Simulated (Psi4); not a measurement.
# C2H3In (SMILES C#[C][InH2]) at PBE/def2-SVPD (core potential)

Aim: the vertical singlet–triplet gap of C2H3In at PBE/def2-SVPD (core potential), from 2 runs. 

The results are computed with Psi4 1.11.

3 further runs of the same task are left out: 3 set aside as unsound or not needed. Runs told in other sessions of the task aren't counted.

### 1 The system as given

The species is C2H3In (6 atoms), meant as a singlet with charge 0. SMILES: `C#[C][InH2]`. The coordinates come from a PBE0-D4/def2-TZVP relaxation.

Bond lengths: C1–C2 1.210 Å, C2–In3 2.097 Å, C1–H4 1.067 Å, In3–H5 1.713 Å, In3–H6 1.713 Å. Angles: C1–C2–In3 180.0°, C2–C1–H4 180.0°, C2–In3–H5 117.0°, C2–In3–H6 117.0°, H5–In3–H6 126.0°.

### 2 The energy at PBE/def2-SVPD (core potential)

The input, input.json:

```json
{
 "schema_name": "qcschema_input",
 "schema_version": 1,
 "molecule": {
  "schema_name": "qcschema_molecule",
  "schema_version": 2,
  "symbols": ["C", "C", "In", "H", "H", "H"],
  "geometry": [-0.35262289, -3.64339197, 0.02853486, -0.13303672, -1.36702788, 0.01114938, 0.24925488, 2.57739746, -0.0200311, -0.54613085, -5.64952522, 0.04403062, 1.27273054, 3.93346493, -2.77562973, -0.49019496, 4.14889371, 2.71175699],
  "molecular_charge": 0,
  "molecular_multiplicity": 1,
  "fix_symmetry": "c1"
 },
 "driver": "energy",
 "model": {
  "method": "pbe",
  "basis": "def2-SVPD"
 },
 "keywords": {
  "puream": true,
  "e_convergence": 1e-09,
  "d_convergence": 1e-08,
  "scf_type": "pk",
  "dft_radial_points": 99,
  "dft_spherical_points": 590
 }
}
```

The run is started by

```console
$ psi4 --qcschema input.json -n 1 --memory 2200MB
```

stdout, cut to the lines that bear on the results:

```text
[...]
    !!!  WARNING: ECP capability is in beta. Please check occupations closely.  !!!
[...]
  Running in c1 symmetry.
[...]
  Nuclear repulsion =   91.358346432264852
[...]
  Multiplicity = 1
[...]
  Nalpha       = 18
  Nbeta        = 18
[...]
    Number of basis functions: 96
[...]
   @RKS iter   1:  -267.40632360793848   -6.31285e-01   9.12565e-03 ADIIS/DIIS
[...]
   @RKS iter  12:  -267.87699591133833   -2.27374e-12   4.10633e-09 DIIS
[...]
    Orbital Energies [Eh]
    ---------------------
    Doubly Occupied:
       1A     -9.897714     2A     -9.888103     3A     -4.493631
       4A     -2.942547     5A     -2.930122     6A     -2.929344
       7A     -0.709550     8A     -0.701883     9A     -0.700673
      10A     -0.699373    11A     -0.697297    12A     -0.655189
      13A     -0.480517    14A     -0.408938    15A     -0.294421
      16A     -0.277306    17A     -0.256169    18A     -0.243353
[...]
  @RKS Final Energy:  -267.87699591133833
   => Energetics <=
    Nuclear Repulsion Energy =             91.3583464322648524
    One-Electron Energy =                -620.0119532604771848
    Two-Electron Energy =                 289.2048555167352788
    DFT Exchange-Correlation Energy =     -28.4282445998613014
    Empirical Dispersion Energy =           0.0000000000000000
    VV10 Nonlocal Energy =                  0.0000000000000000
    Total Energy =                       -267.8769959113383266
[...]
 Multipole Moments:
 ------------------------------------------------------------------------------------
     Multipole            Electronic (a.u.)      Nuclear  (a.u.)        Total (a.u.)
 ------------------------------------------------------------------------------------
 L = 1.  Multiply by 2.5417464519 to convert [e a0] to [Debye]
 Dipole X            :          3.2968644           -3.2900290            0.0068354
 Dipole Y            :         34.0641834          -33.9949525            0.0692309
 Dipole Z            :         -0.2661440            0.2657071           -0.0004369
 Magnitude           :                                                    0.0695689
[...]
```

The result, in JSON:

```text
{
 "driver": "energy",
 "model": {
  "method": "pbe",
  "basis": "def2-SVPD"
 },
 "success": true,
 "return_result": -267.8769959113383,
 "properties": {
  "calcinfo_nbasis": 96,
  "calcinfo_nmo": 96,
  "calcinfo_nalpha": 18,
  "calcinfo_nbeta": 18,
  "calcinfo_natom": 6,
  "nuclear_repulsion_energy": 91.35834643226485,
  "return_energy": -267.8769959113383,
  "scf_one_electron_energy": -620.0119532604772,
  "scf_two_electron_energy": 289.2048555167353,
  "scf_xc_energy": -28.4282445998613,
  "scf_dipole_moment": [0.00683538144026663, 0.0692308838170348, -0.00043689610413949476],
  "scf_total_energy": -267.8769959113383,
  "scf_iterations": 12
 }
}
```

It took 19 s on 1 thread of AMD EPYC 7R43 (Zen 3), shared host; peak memory 1.2 GiB.

### 3 The triplet at the same level

The input, calc.py:

```python
import psi4

psi4.set_memory('2200 MB')
psi4.set_num_threads(1)
psi4.set_output_file('c2h3in.out', False)

geom = psi4.geometry("""
0 3
C     -0.186600    -1.928000     0.015100
C     -0.070400    -0.723400     0.005900
In     0.131900     1.363900    -0.010600
H     -0.289000    -2.989600     0.023300
H      0.673500     2.081500    -1.468800
H     -0.259400     2.195500     1.435000
units angstrom
symmetry c1
""")

psi4.set_options({
    'basis': 'def2-SVPD',
    'reference': 'uks',
    'puream': True,
    'e_convergence': 1e-09,
    'd_convergence': 1e-08,
    'scf_type': 'pk',
    'dft_radial_points': 99,
    'dft_spherical_points': 590,
    'maxiter': 100,
})

e_tot, wfn = psi4.energy("pbe", return_wfn=True)
psi4.oeprop(wfn, "MULLIKEN_CHARGES", "LOWDIN_CHARGES", "WIBERG_LOWDIN_INDICES")
print(f'pbe energy: {e_tot:.10f} Eh')
for k, v in sorted(psi4.core.scalar_variables().items()):
    print(f'{k:45s} {v:18.10f}')
```

The run is started by

```console
$ python calc.py
```

c2h3in.out, cut to the lines that bear on the results:

```text
[...]
    !!!  WARNING: ECP capability is in beta. Please check occupations closely.  !!!
[...]
  Running in c1 symmetry.
[...]
  Nuclear repulsion =   91.358346393140707
[...]
  Multiplicity = 3
[...]
  Nalpha       = 19
  Nbeta        = 17
[...]
    Number of basis functions: 96
[...]
   @UKS iter   1:  -267.21330560435638   -4.39961e-01   9.38196e-03 DIIS/ADIIS
[...]
   @UKS iter  20:  -267.73174930526415   -1.87583e-12   2.74927e-09 DIIS
[...]
   @S^2 Observed:                2.005571352E+00
[...]
  @UKS Final Energy:  -267.73174930526415
   => Energetics <=
    Nuclear Repulsion Energy =             91.3583463931407067
    One-Electron Energy =                -619.5136628149653006
    Two-Electron Energy =                 288.7778656403875743
    DFT Exchange-Correlation Energy =     -28.3542985238270830
    Empirical Dispersion Energy =           0.0000000000000000
    VV10 Nonlocal Energy =                  0.0000000000000000
    Total Energy =                       -267.7317493052641453
  UHF NO Occupations:
  HONO-2 :   17  A 1.9991466
  HONO-1 :   18  A 1.0000000
[...]
 Multipole Moments:
 ------------------------------------------------------------------------------------
     Multipole            Electronic (a.u.)      Nuclear  (a.u.)        Total (a.u.)
 ------------------------------------------------------------------------------------
 L = 1.  Multiply by 2.5417464519 to convert [e a0] to [Debye]
 Dipole X            :          3.2384803           -3.2900290           -0.0515487
 Dipole Y            :         33.4596264          -33.9949526           -0.5353262
 Dipole Z            :         -0.2616941            0.2657071            0.0040130
 Magnitude           :                                                    0.5378173
[...]
  Mulliken Charges: (a.u.)
   Center  Symbol    Alpha    Beta     Spin     Total
       1     C     3.76853  3.33649  0.43204 -1.10502
       2     C     2.12138  1.93831  0.18308  1.94031
       3    IN    11.40738 10.51519  0.89218 -0.92257
       4     H     0.57658  0.59394 -0.01736 -0.17053
       5     H     0.56312  0.30798  0.25514  0.12890
       6     H     0.56301  0.30809  0.25492  0.12890
   Total alpha = 19.00000, Total beta = 17.00000, Total charge =  0.00000
  Lowdin Charges: (a.u.)
   Center  Symbol    Alpha    Beta     Spin     Total
[...]
```

The script printed:

```text
pbe energy: -267.7317493053 Eh
CURRENT ENERGY                                   -267.7317493053
CURRENT REFERENCE ENERGY                         -267.7317493053
DD SOLVATION ENERGY                                 0.0000000000
DFT FUNCTIONAL TOTAL ENERGY                      -267.7317493053
DFT TOTAL ENERGY                                 -267.7317493053
DFT VV10 ENERGY                                     0.0000000000
DFT XC ENERGY                                     -28.3542985238
GRID ELECTRONS ALPHA                               19.0000000011
GRID ELECTRONS BETA                                17.0000000954
GRID ELECTRONS TOTAL                               36.0000000964
NUCLEAR REPULSION ENERGY                           91.3583463931
ONE-ELECTRON ENERGY                              -619.5136628150
PCM POLARIZATION ENERGY                             0.0000000000
PE ENERGY                                           0.0000000000
SCF ITERATION ENERGY                             -267.7317493053
SCF ITERATIONS                                     20.0000000000
SCF TOTAL ENERGY                                 -267.7317493053
TWO-ELECTRON ENERGY                               288.7778656404
XC GRID RADIAL POINTS                              99.0000000000
XC GRID SPHERICAL POINTS                          590.0000000000
XC GRID TOTAL POINTS                           337476.0000000000
```

It took 47 s on 1 thread of AMD EPYC 7R43 (Zen 3), shared host; peak memory 1.2 GiB.

### 4 What came out

Level: PBE/def2-SVPD (core potential).

| quantity | value |
| --- | --- |
| singlet: total energy | -267.87700 Eh |
| singlet: dipole moment | 0.18 D |
| singlet: HOMO energy | -6.62 eV |
| singlet: LUMO energy | -2.76 eV |
| singlet: HOMO–LUMO gap | 3.86 eV |
| triplet: total energy | -267.73175 Eh |
| triplet: dipole moment | 1.37 D |
| triplet: HOMO energy (highest over α and β) | -3.09 eV |
| triplet: ⟨S²⟩ | 2.006 |
| vertical energy of the triplet above the singlet | 3.952 eV |

At this shape the triplet lies 3.95 eV (381 kJ/mol) above the singlet.
